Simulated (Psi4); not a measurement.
# [AuCl2]− (SMILES [Cl][Au-][Cl]) at SCS(N)-MP2/def2-SVPD (density fitting, core potential)

Aim: energy and forces of [AuCl2]−. 

The calculation is run with Psi4 1.11.

## (1) Starting point

The species is [AuCl2]− (3 atoms), typed as a singlet with charge -1. SMILES: `[Cl][Au-][Cl]`. The shape comes from GFN2-xTB, which is rough for such elements, and wasn't checked as a minimum.

Bond lengths: Au1–Cl2 2.273 Å, Au1–Cl3 2.273 Å. Angles: Cl2–Au1–Cl3 179.8°.

## (2) Energy and gradient at SCS(N)-MP2/def2-SVPD (density fitting, core potential)

job.inp reads:

```
memory 1.6 GB

molecule molecule1 {
  -1 1
  Au     0.002030     0.001170     0.000160
  Cl    -0.017980    -0.021870     2.272750
  Cl     0.015950     0.020690    -2.272910
  no_reorient
  no_com
}

set globals {
  num_frozen_docc 10
  scf_type        df
}

result, w = gradient('scs(n)-mp2/def2-SVPD', return_wfn=True)
print_variables()
```

On the command line:

```
$ psi4 -i job.inp -o job.out -n 1
```

job.out:

```text
Psi4 1.11 release

         ----------------------------------------------------------
                                   FINDIF
         ----------------------------------------------------------

  Using finite-differences of energies to determine gradients.
    Generating geometries for use with 3-point formula.
    Displacement size will be 5.00e-03.
    Number of atoms is 3.
    Number of symmetric SALCs is 3.
    Translations projected? 1. Rotations projected? 1.
    Number of geometries (including reference) is 7.
 7 displacements needed ...

  //>>>>>>>>>>>>>>>>>>>>>>>>>>>>>>>>>>>//
  //    FiniteDifference Computations  //
  //<<<<<<<<<<<<<<<<<<<<<<<<<<<<<<<<<<<//

    -----------------------------------------------------------------------
                               Psi4 1.11 release

    h
    h
    h

    -----------------------------------------------------------------------

    Memory:     1.5 GiB
    Threads:    1
                ecpint, einsums, f̶o̶r̶t̶e̶, gauxc, gcp, g̶d̶m̶a̶, geometric, g̶p̶u̶_̶d̶f̶c̶c̶,
                i̶n̶t̶e̶g̶r̶a̶t̶o̶r̶x̶x̶, i̶p̶i̶, libefp, m̶d̶i̶, m̶p̶2̶d̶, m̶r̶c̶c̶, ooo,
                o̶p̶e̶n̶f̶e̶r̶m̶i̶o̶n̶p̶s̶i̶4̶, pcmsolver, p̶s̶i̶4̶f̶o̶c̶k̶c̶i̶, p̶s̶i̶x̶a̶s̶,
                p̶y̶e̶i̶n̶s̶u̶m̶s̶, r̶e̶s̶p̶, s̶i̶m̶i̶n̶t̶, s̶n̶s̶m̶p̶2̶,
                v̶2̶r̶d̶m̶_̶c̶a̶s̶s̶c̶f̶

   => Loading Basis Set <=

    Name: DEF2-SVPD
    Role: ORBITAL
    Keyword: BASIS

    !!!  WARNING: ECP capability is in beta. Please check occupations closely.  !!!

         ---------------------------------------------------------
                                   SCF
                              RHF Reference
                        1 Threads,   1525 MiB Core
         ---------------------------------------------------------

  ==> Geometry <==

    Molecular point group: c1
    Full point group: C1

    Geometry (in Bohr), charge = -1, multiplicity = 1:

[... 110 lines left out ...]
   @DF-RHF iter  12: -1053.68235084501407    2.27374e-13   1.57640e-09 DIIS
[... 144 lines left out ...]
  LS_THC_WEIGHTS_TOLERANCE      => (empty)
[... 184 lines left out ...]
   @DF-RHF iter   5: -1053.68234488911162   -2.88268e-04   2.06482e-05 DIIS
[... 42 lines left out ...]
 Dipole X            :         -0.0182252            0.0197892            0.0015640
[... 202 lines left out ...]
	MP2 Total Energy (a.u.)            : -1054.36097014859752
[... 82 lines left out ...]
  Energy and wave function converged.
[... 175 lines left out ...]
  RMS_MOGRAD_CONVERGENCE        => (empty)
[... 134 lines left out ...]
   @DF-RHF iter   9: -1053.68235069593743   -9.07903e-10   6.81836e-08 DIIS
[... 74 lines left out ...]
  CCL_ENERGY                    => (empty)
[... 235 lines left out ...]
   @DF-RHF iter   2: -1053.66760053272083   -7.81331e-02   1.71745e-03 DIIS/ADIIS
[... 28 lines left out ...]
    One-Electron Energy =               -1887.4100030240581418
[... 215 lines left out ...]
	SCSN-MP2 Total Energy (a.u.)       : -1054.06822640135306
[... 83 lines left out ...]
   @DF-RHF iter  13: -1053.68238746944348    2.27374e-13   5.41107e-10 DIIS
[... 126 lines left out ...]
  MAX_MOGRAD_CONVERGENCE        => (empty)
[... 183 lines left out ...]
   @DF-RHF iter   6: -1053.68231397523618   -5.50399e-06   5.40003e-06 DIIS
[... 61 lines left out ...]
 Dipole Y            :         -0.0029300            0.0041007            0.0011707
[... 216 lines left out ...]
    Forces are for mass-weighted, symmetry-adapted cartesians [a0].
[... 10 lines left out ...]
  "CURRENT ENERGY"                       =>   -1054.068226394118
  "CURRENT REFERENCE ENERGY"             =>   -1053.682350845016
  "DD SOLVATION ENERGY"                  =>       0.000000000000
  "FINDIF NUMBER"                        =>       7.000000000000
  "HF KINETIC ENERGY"                    =>     964.632246613444
  "HF POTENTIAL ENERGY"                  =>   -2018.314597458459
  "HF TOTAL ENERGY"                      =>   -1053.682350845016
  "HF VIRIAL RATIO"                      =>       2.092315081259
  "MP2 CORRELATION ENERGY"               =>      -0.678619220705
  "MP2 DOUBLES ENERGY"                   =>      -0.678619220705
  "MP2 OPPOSITE-SPIN CORRELATION ENERGY" =>      -0.459371749624
  "MP2 SAME-SPIN CORRELATION ENERGY"     =>      -0.219247471081
  "MP2 SINGLES ENERGY"                   =>       0.000000000000
  "MP2 TOTAL ENERGY"                     =>   -1054.360970065721
  "NUCLEAR REPULSION ENERGY"             =>     658.970110471961
  "ONE-ELECTRON ENERGY"                  =>   -1887.410003027335
  "PCM POLARIZATION ENERGY"              =>       0.000000000000
  "PE ENERGY"                            =>       0.000000000000
  "SCF ITERATION ENERGY"                 =>   -1053.682350845016
  "SCF ITERATIONS"                       =>      15.000000000000
  "SCF TOTAL ENERGY"                     =>   -1053.682350845016
  "SCS(N)-MP2 CORRELATION ENERGY"        =>      -0.385875549102
  "SCS(N)-MP2 TOTAL ENERGY"              =>   -1054.068226394118
  "SCS-MP2 CORRELATION ENERGY"           =>      -0.624328589910
  "SCS-MP2 TOTAL ENERGY"                 =>   -1054.306679434925
  "SCS-MP2-VDW CORRELATION ENERGY"       =>      -0.697619575059
  "SCS-MP2-VDW TOTAL ENERGY"             =>   -1054.379970420075
  "TWO-ELECTRON ENERGY"                  =>     649.690925787053

  Array Variable Map:
  ----------------------------------------------------------------------------
  "CURRENT DIPOLE"                       =>       0.002019641046 ... 0.000601789304 1 by 3
  "CURRENT GRADIENT"                     =>       0.000097785007 ... 0.012061432191 3 by 3
  "SCF DIPOLE"                           =>       0.002019641046 ... 0.000601789304 1 by 3
  "SCF TOTAL ENERGIES"                   =>   -1052.938842370639 ... -1053.682350845016 1 by 16
  "SCS(N)-MP2 TOTAL GRADIENT"            =>       0.000097785007 ... 0.012061432191 3 by 3

    Psi4 run time: 0:00:17.77

[set-up sections that repeat, and orbital energies of the middle runs, are left out above]
```

Run time: 19 s. Hardware: 1 thread of Intel Xeon 6975P-C (Granite Rapids), shared host; peak memory 0.52 GiB.

## (3) Summary of results

At SCS(N)-MP2/def2-SVPD (density fitting, core potential), 10 core orbitals frozen:

```
                                    quantity           value
                                total energy  -1054.06823 Eh
correlation energy (10 core orbitals frozen)      -385.9 mEh
                    largest force on an atom      0.625 eV/Å
```

In words: The largest force is 0.63 eV/Å: the shape isn't a stationary point for this species at this level.
